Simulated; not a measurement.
Predict the output of the script below (Python API).

`na3ga_transition.py`:
```python
import csv
import warnings

import dft
import numpy as np


def fe3al(A, B, a):
    return (
        dft.Lattice.fcc(a)
        .space_group(225)
        .atom(A, (0, 0, 0))
        .atom(B, (0.5, 0.5, 0.5))
        .atom(B, (0.25, 0.25, 0.25))
        .primitive()
    )


def reo3(a_site, b_site, a):
    return (
        dft.Lattice.cubic(a)
        .space_group(221)
        .atom(a_site, (0, 0, 0))
        .atom(b_site, (0.5, 0, 0))
    )


def compute(name, crystal, pressure=0.0):
    calc = (
        crystal.calculation()
        .functional("pbesol")
        .scf(tolerance=1e-06, max_iterations=100)
        .basis(500)
        .kpoints(spacing=0.39)
        .occupations("fermi_dirac", width=0.05)
    )
    calc = calc.relax(force_tolerance=0.02, cell=True, pressure=pressure)
    return calc.run(threads=1)


def volume_per_atom(outcome):
    return abs(np.linalg.det(outcome.lattice.cell_ang)) / len(outcome.lattice.sites)

warnings.simplefilter("ignore", dft.DeckWarning)

phases = {}
phases["Fe3Al"] = fe3al("Ga", "Na", 7.65)
phases["ReO3"] = reo3("Ga", "Na", 5.26)

pressures = [0, 5, 10, 20]
enthalpy, volume = {name: [] for name in phases}, {name: [] for name in phases}
for p in pressures:
    for name, crystal in phases.items():
        o = compute(name, crystal, pressure=p)
        volume[name].append(volume_per_atom(o))
        enthalpy[name].append(o.report["energy_sigma0_ev"] / len(o.lattice.sites) + p * volume[name][-1] / 160.21766)
gap = np.array(enthalpy["ReO3"]) - np.array(enthalpy["Fe3Al"])
rows = [(p, va, vb, 1000 * d) for p, va, vb, d in zip(pressures, volume["Fe3Al"], volume["ReO3"], gap)]
with open("transition.csv", "w", newline="") as handle:
    writer = csv.writer(handle)
    writer.writerow(["P (GPa)", "V Fe3Al (A^3/atom)", "V ReO3 (A^3/atom)", "H(ReO3) - H(Fe3Al) (meV/atom)"])
    writer.writerows([round(v, 4) if isinstance(v, float) else v for v in row] for row in rows)
print(open("transition.csv").read())
crossings = [p0 - g0 * (p1 - p0) / (g1 - g0) for p0, p1, g0, g1 in zip(pressures, pressures[1:], gap, gap[1:]) if g0 * g1 < 0]
print("crossing near", [round(float(p), 1) for p in crossings], "GPa") if crossings else print("no crossing in this range")
```

Output of `python na3ga_transition.py`:
```text
P (GPa),V Fe3Al (A^3/atom),V ReO3 (A^3/atom),H(ReO3) - H(Fe3Al) (meV/atom)
0,26.3872,48.6248,278.5018
5,21.3996,34.6989,792.7452
10,19.0204,29.6746,1161.0666
20,16.3737,24.5662,1737.845

no crossing in this range
```

Notes:
- The settings weren't tested for convergence.
- At a fixed pressure a relaxation lowers the enthalpy F + PV, while F alone can rise.
- For the metals among these phases the mesh is modest: differences between phases can be off by up to 40 meV an atom.
- The program warned that this SCF threshold is loose for forces or stresses.
- Only these two structures are compared, at zero temperature and with their symmetry kept; either may be hypothetical, and another phase may be lower than both. Differences under about 40 meV an atom lie within the error of mesh and functional.
- The cells are prototypes set up for this calculation and needn't exist.
- The script silences the warnings on its input, which a real study should read.
- Hardware and time: 93 s on 1 thread of Arm Neoverse V1 (shared host), peak memory 0.52 GiB.
